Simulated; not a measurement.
# CH6AlNS: rigid scan of one bond length in Python

How does the energy of CH6AlNS change as one bond is stretched? Aim: a rigid scan of one bond length, for CH6AlNS, run from a script.

All numbers are computed with an electronic-structure code through its Python package. Level of theory: MP2/cc-pVDZ.

### Step 1. Starting point

Bond lengths: Al1–N2 1.879 Å, N2–C3 1.437 Å, C3–S4 1.829 Å, Al1–H5 1.627 Å, Al1–H6 1.647 Å, N2–H7 1.046 Å, C3–H8 1.118 Å, C3–H9 1.162 Å, S4–H10 1.467 Å. Angles: Al1–N2–C3 110.9°, Al1–N2–H7 106.1°, C3–N2–H7 106.9°, N2–Al1–H5 121.7°, N2–Al1–H6 121.3°, H5–Al1–H6 116.9°, N2–C3–S4 114.4°, N2–C3–H8 112.2°, N2–C3–H9 111.4°, S4–C3–H8 106.8°, S4–C3–H9 109.1°, H8–C3–H9 102.2°, C3–S4–H10 88.9°.

Input file ch6alns.xyz:

```xyz
10

Al   -0.85560    1.49370   -0.15790
N    -0.62810   -0.26080    0.47370
C     0.72440   -0.70400    0.27690
S     1.10630   -1.22570   -1.43360
H    -0.65750    1.87080   -1.72830
H    -1.36230    2.70220    0.84000
H    -0.78670   -0.22080    1.50640
H     0.98990   -1.56180    0.94350
H     1.48820    0.10770    0.60610
H     0.06430   -2.25240   -1.32380
```

### Step 2. The code

The input, scan_ch6alns.py:

```python
"""Stretching a bond of CH6AlNS, the rest held rigid."""

import warnings

import dft as az
import numpy as np

BASIS_SET = "cc-pVDZ"
LEVEL = "mp2"

warnings.simplefilter("ignore", az.DeckWarning)

mol = az.Crystal.molecule_from_extxyz("ch6alns.xyz")

symbols = [site.symbol for site in mol.cartesian_sites]
start = np.array([site.position_ang for site in mol.cartesian_sites])
axis = (start[4] - start[0]) / np.linalg.norm(start[4] - start[0])
moving = [4]
lengths, energies = [1.432, 1.497, 1.562, 1.627, 1.692, 1.757, 1.822, 1.92], []
for length in lengths:
    xyz = start.copy()
    xyz[moving] += (length - np.linalg.norm(start[4] - start[0])) * axis
    point = az.Crystal.molecule()
    for symbol, place in zip(symbols, xyz):
        point = point.atom(symbol, place.tolist())
    job = point.calculation()
    job = job.basis(gaussian=BASIS_SET)
    job = job.correlation(LEVEL)
    job = job.scf(lower_state_search="standard")
    summary = job.run(threads=1).report
    energies.append(summary["free_energy_ev"])
    print(f"r = {length:6.3f} A  E = {energies[-1]:.5f} eV  <S^2> = {abs(summary['mean_field']['state']['spin_squared']):.3f}")

# quartic fit about the minimum
fit = np.polynomial.Polynomial.fit(lengths, np.array(energies) - min(energies), 4).convert()
roots = [r.real for r in fit.deriv().roots() if abs(r.imag) < 1e-9 and fit.deriv(2)(r.real) > 0]
r_e = min(roots, key=lambda r: abs(r - lengths[int(np.argmin(energies))]))
print(f"minimum of the fit at {r_e:.4f} A, force constant {fit.deriv(2)(r_e):.2f} eV/A^2")
```

### Step 3. What the engine is handed

The engine receives this input (first run):

```yaml
crystal:
  periodic: [false, false, false]
  atoms:
    - { symbol: Al, position_ang: [-0.8556, 1.4937, -0.1579] }
    - { symbol: "N", position_ang: [-0.6281, -0.2608, 0.4737] }
    - { symbol: C, position_ang: [0.7244, -0.704, 0.2769] }
    - { symbol: S, position_ang: [1.1063, -1.2257, -1.4336] }
    - { symbol: H, position_ang: [-0.6812584252433598, 1.825573840690202, -1.5399596112964553] }
    - { symbol: H, position_ang: [-1.3623, 2.7022, 0.84] }
    - { symbol: H, position_ang: [-0.7867, -0.2208, 1.5064] }
    - { symbol: H, position_ang: [0.9899, -1.5618, 0.9435] }
    - { symbol: H, position_ang: [1.4882, 0.1077, 0.6061] }
    - { symbol: H, position_ang: [0.0643, -2.2524, -1.3238] }
basis:
  gaussian:
    orbitals: cc-pVDZ
correlation:
  method: mp2
scf:
  lower_state_search: standard
```

### Step 4. Running it

Command:

```console
$ python scan_ch6alns.py
```

What it wrote:

```text
r =  1.432 A  E = -20020.81212 eV  <S^2> = 0.000
r =  1.497 A  E = -20020.94213 eV  <S^2> = 0.000
r =  1.562 A  E = -20020.99115 eV  <S^2> = 0.000
r =  1.627 A  E = -20020.97668 eV  <S^2> = 0.000
r =  1.692 A  E = -20020.91257 eV  <S^2> = 0.000
r =  1.757 A  E = -20020.81002 eV  <S^2> = 0.000
r =  1.822 A  E = -20020.67798 eV  <S^2> = 0.000
r =  1.920 A  E = -20020.43903 eV  <S^2> = 0.000
minimum of the fit at 1.5777 A, force constant 14.22 eV/A^2
```

It took 11 s on 1 thread of Arm Neoverse V2, shared host; peak memory 0.23 GiB.

### Step 5. Inputs of later runs

The engine's inputs for some of the other runs:

Run 3, against run 1:

```diff
@@ -8 +8 @@
-    - { symbol: H, position_ang: [-0.6812584252433598, 1.825573840690202, -1.5399596112964553] }
+    - { symbol: H, position_ang: [-0.6654313269763463, 1.8557020524847037, -1.6654259167912453] }
```

Run 5, against run 1:

```diff
@@ -8 +8 @@
-    - { symbol: H, position_ang: [-0.6812584252433598, 1.825573840690202, -1.5399596112964553] }
+    - { symbol: H, position_ang: [-0.6496042287093329, 1.8858302642792053, -1.790892222286035] }
```

Run 7, against run 1:

```diff
@@ -8 +8 @@
-    - { symbol: H, position_ang: [-0.6812584252433598, 1.825573840690202, -1.5399596112964553] }
+    - { symbol: H, position_ang: [-0.6337771304423194, 1.915958476073707, -1.9163585277808253] }
```

### Step 6. Run by run

The 8 runs, in the order started:

```tsv
run	distance (Å)	energy from run 3 (eV)	iterations in all	CPU time (s)
1	1.43	0.1790	11	1.4
2	1.50	0.0490	11	1.4
3	1.56	0.0000	11	1.4
4	1.63	0.0145	11	1.4
5	1.69	0.0786	11	1.4
6	1.76	0.1811	11	1.4
7	1.82	0.3132	11	1.4
8	1.92	0.5521	11	1.4
```

### Step 7. Results

| quantity | value |
| --- | --- |
| bond length at the fit's minimum | 1.5777 Å |
| runs compared | 8 |
| range of energy | 0.552 eV |
| lowest point, distance (Å) | 1.56 |

**Reading.** The curve has its lowest point inside the range, at 1.56. The ends stand 0.179 and 0.552 eV above it. The distance scanned is the script's pair 0, 4. Notes:
- The rest of the molecule is held rigid at a force-field or estimated start geometry, and the basis set is modest; single-reference methods fail as a bond breaks.
- The orbitals are restricted, so S² is zero by construction.
